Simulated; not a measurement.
# Nd3Au: one candidate of a structure search, part 2 of 2

The task: take a trial cell of Nd3Au to zero force and stress.

DFT PBE, scalar-relativistic, plane waves, PAW; 4f electrons in the core of a trivalent norm-conserving potential. The steps go on from the part before.

## Step 4: Relaxation on the finer mesh

The end of the coarse run is made exact in the group found at a tolerance of 0.06 Å and reduced to its primitive cell.

The input, input.yaml:

```yaml
crystal:
  lattice:
    - [5.7814863585, 0.0, 0.0]
    - [0.0, 5.7814863585, 0.0]
    - [0.0, 0.0, 5.7814863585]
  atoms:
    - { symbol: Nd, position: [0.0, 0.5, 0.5] }
    - { symbol: Nd, position: [0.5, 0.0, 0.5] }
    - { symbol: Nd, position: [0.5, 0.5, 0.0] }
    - { symbol: Au, position: [0.5, 0.5, 0.5] }
basis:
  ecutwfc: 660
kpoints:
  mp_grid: { grid: [8, 8, 8] }
hamiltonian:
  xc: pbe
  pseudopotentials:
    kind: paw
    paw: { Nd: "pseudopotentials/pbe/nc/lanthanide_3plus/Nd.nc.paw" }
scf:
  occupations: { method: gaussian, width: 0.1 }
output:
  forces: true
  stress: true
  eigenvalues: true
relax:
  adjacent_minimum: "off"
  f_tol: 0.01
  max_steps: 80
  cell: { stress_tol: 0.05 }
```

Run with:

```bash
> dft run input.yaml --threads 1 --pin off --max-ram 2560MiB --backend cpu --events-out ev --progress --plain --runs-dir out
```

Output, shortened:

```text
Warning: RAYON_NUM_THREADS=1 ignored (pool sized by the plan → 1); use --threads N
Nd: read from a norm-conserving record beside PAW files; such a site has no one-centre terms, and under a hybrid no exact exchange with its core (scaled_semilocal), whatever hamiltonian.pseudopotentials.frozen_core_exchange says
[...]
Pseudopotentials: kind: paw
Pseudopotential: Nd, nc, valence charge 11, recommended cutoff 653.07327 eV (normal), <dir>
Pseudopotential: Au, paw, valence charge 19, recommended cutoff 420 eV (normal), Au.paw
Functional definition: PBE
[...]
Crystal: 4 atoms, lattice volume = 193.250 Å³
Basis set: ecut = 660 eV, 7441 PW (Γ), exchange–correlation on 100×100×100 points (8 copies of the dense FFT grid, shifted against one another)
Bands: 32, of which v1, the nominal top of the filled ones, is band 26 counted from 1 (25 counted from 0)
Symmetry: 48 space group operations
[...]
  atom   3  Nd    -0.00000000    -0.00000000    -0.00000000
  atom   4  Au    -0.00000000    -0.00000000     0.00000000
[...]
--- Stress (GPa, compression-positive) ---
       -0.001445      -0.000000      -0.000000
       -0.000000      -0.001445       0.000000
       -0.000000       0.000000      -0.001445
  P = ⅓ Tr σ = -0.0014 GPa (-0.014 kbar)
--- Band table (eV; the first three rows and the last of 35) ---
[...]
--- Relaxed structure (3 steps of the walk, 3 accepted, 1 SCFs on fresh bases) ---
  F+E_penalty+E_count = -16268.13359684 eV   max|allowed force component| = 1.137e-29 eV/Å   (the final SCF, on the basis selected at the relaxed cell)
  cell:  # Å, volume = 194.8743 Å³
    - [5.797643764003694, -8.024708101613481e-36, -1.2839532962581572e-34]
    - [-4.012354050806741e-35, 5.797643764003694, 0.0]
    - [-1.2839532962581572e-34, 0.0, 5.797643764003694]
  atoms:
    - { symbol: Nd, position: [-6.50597703818867e-46, 0.5, 0.5] }
    - { symbol: Nd, position: [0.5, 5.081067704510488e-47, 0.5] }
    - { symbol: Nd, position: [0.5, 0.5, -4.670656330886112e-47] }
    - { symbol: Au, position: [0.5, 0.5, 0.5] }
```

It took 2.5 min on 1 thread of Intel Xeon at 2.70GHz, shared host; peak memory 0.69 GiB.

The steps of the relaxation:

| step | energy from step 1 (eV/cell) | largest force component (eV/Å) | pressure (GPa) | volume (Å³) |
| --- | --- | --- | --- | --- |
| 1 | 0.0000 | 0.0000 | 0.29 | 193.25 |
| 2 | -0.0012 | 0.0000 | -0.10 | 195.42 |
| 3 | -0.0014 | 0.0000 | 0.00 | 194.87 |
| 4 | -0.0014 | 0.0000 | 0.00 | 194.87 |

Step 1 is the start. Step 4 repeats the geometry before it on a plane-wave basis chosen anew for that cell, so its energy need not be comparable with the rows above.

|  | before | after | change |
| --- | --- | --- | --- |
| a (Å) | 5.781 | 5.798 | +0.3 % |
| b (Å) | 5.781 | 5.798 | +0.3 % |
| c (Å) | 5.781 | 5.798 | +0.3 % |
| volume (Å³/atom) | 48.31 | 48.72 | +0.8 % |
| shortest distance (Å) | 2.891 | 2.899 | +0.3 % |
| space group (0.01 Å) | Pm-3m | Pm-3m | same |

The run keeps the 48 symmetry operations of the start, so it could not have lowered the symmetry.

## Step 5: Changing settings: basis.precision f64, occupations.method tetrahedron, eigensolver.kind davidson, ecutwfc left out, width left out

The input, input.yaml:

```yaml
crystal:
  lattice:
    - [5.797643764, 0.0, 0.0]
    - [0.0, 5.797643764, 0.0]
    - [0.0, 0.0, 5.797643764]
  atoms:
    - { symbol: Nd, position: [0.0, 0.5, 0.5] }
    - { symbol: Nd, position: [0.5, 0.0, 0.5] }
    - { symbol: Nd, position: [0.5, 0.5, 0.0] }
    - { symbol: Au, position: [0.5, 0.5, 0.5] }
basis:
  precision: f64
kpoints:
  mp_grid: { grid: [8, 8, 8] }
hamiltonian:
  xc: pbe
  pseudopotentials:
    kind: paw
    paw: { Nd: "pseudopotentials/pbe/nc/lanthanide_3plus/Nd.nc.paw" }
scf:
  occupations: { method: tetrahedron }
  eigensolver: { kind: davidson }
output:
  forces: true
  eigenvalues: true
  stress: true
```

Run with:

```bash
> dft run input.yaml --threads 1 --pin off --max-ram 2560MiB --backend cpu --events-out ev --progress --plain --runs-dir out
```

Output, shortened:

```text
Warning: output.forces, output.stress, relax.cell or npt_langevin: where a Kohn–Sham band that disperses or a degenerate level is filled in part under the method tetrahedron, the forces or the stress that this run publishes need not agree with its energy (scf.occupations.method in the [...]
Warning: RAYON_NUM_THREADS=1 ignored (pool sized by the plan → 1); use --threads N
Nd: read from a norm-conserving record beside PAW files; such a site has no one-centre terms, and under a hybrid no exact exchange with its core (scaled_semilocal), whatever hamiltonian.pseudopotentials.frozen_core_exchange says
[...]
Pseudopotentials: kind: paw
Pseudopotential: Nd, nc, valence charge 11, recommended cutoff 653.07327 eV (normal), <dir>
Pseudopotential: Au, paw, valence charge 19, recommended cutoff 420 eV (normal), Au.paw
Functional definition: PBE
[...]
davidson cushion auto → on  (no smearing: the cushion is to keep the highest requested band from converging to the state above it; pin scf.eigensolver.cushion to override)
[...]
SCF iter  11: F=-16268.116880 eV  HF=-16268.116880 eV  |F-HF|=2.96e-10  |Δ(HF+E_count)|=   3.31e-6  Δρ=4.35e-6  dr2=5.21e-8  ethr=9.96e-10  ⟨swp⟩=5.2  Hψ=3446  notcnv=0
[...]
SCF converged after 11 iterations
Stability not checked: this state was not tested for a lower state beside it, because cold or Methfessel-Paxton smearing, or corrected tetrahedra, fill the levels in a way that the test cannot read (fill_not_monotonic; see scf.lower_state_search)
Free energy (F): -16268.116880 eV
[...]
E sigma→0 (E₀):  -16268.116880 eV
Entropy (-TS):   -0.000082 eV (-0.021 meV/atom)
Fermi energy:    6.835015 eV
[...]
--- Forces (eV/Å), atoms counted from 1 ---
  atom   1  Nd     0.00000000     0.00000000     0.00000000
  atom   2  Nd     0.00000000    -0.00000000     0.00000000
  atom   3  Nd     0.00000000     0.00000000    -0.00000000
  atom   4  Au     0.00000000     0.00000000     0.00000000
[...]
--- Stress (GPa, compression-positive) ---
        0.008516       0.000000       0.000000
        0.000000       0.008516       0.000000
        0.000000       0.000000       0.008516
  P = ⅓ Tr σ = 0.0085 GPa (0.085 kbar)
--- Band table (eV; the first three rows and the last of 35) ---
[...]
```

Run time: 57 s. Hardware: 1 thread of Intel Xeon at 2.70GHz, shared host; peak memory 0.63 GiB.

| run | ending | energy change | pressure (GPa) | gap (eV) | force (eV/Å) | cycles | time |
| --- | --- | --- | --- | --- | --- | --- | --- |
| step 4 | converged | 0 | 0.0 | 0.00 | 0.00 | - | 2.5 min |
| variant | converged | -0.2 meV/atom (σ→0) | 0.0 | 0.00 | 0.00 | 11 | 57 s |

Changing the arithmetic precision, smearing, solver and cutoff hardly moves the energy: -0.2 meV/atom.

## Step 6: Outcome

The summary covers parts 1 to 2. Changes of volume or cell count from the first structure of part 1.

| quantity | value |
| --- | --- |
| symmetry at the end (tolerance 0.05 Å) | space group Pm-3m (No. 221) |
| conventional cell | a = 5.798 Å, b = 5.798 Å, c = 5.798 Å, α = 90.00°, β = 90.00°, γ = 90.00° |
| volume | 48.72 Å³/atom |
| energy over the elements | +0.29 eV/atom |
| gap on the mesh | none (metal) |

In words: The space group Pm-3m (No. 221) is kept, and the volume per atom grows by 72.0 % from the first guess. With a positive formation energy it can't be a ground state. No finished test with a distortion of lower symmetry is shown, so the end may be a saddle point. Spin-orbit coupling is left out for Au, Nd. The lanthanide's 4f electrons sit in the core of its potential, so it is trivalent by construction and shows no f bands or moments.

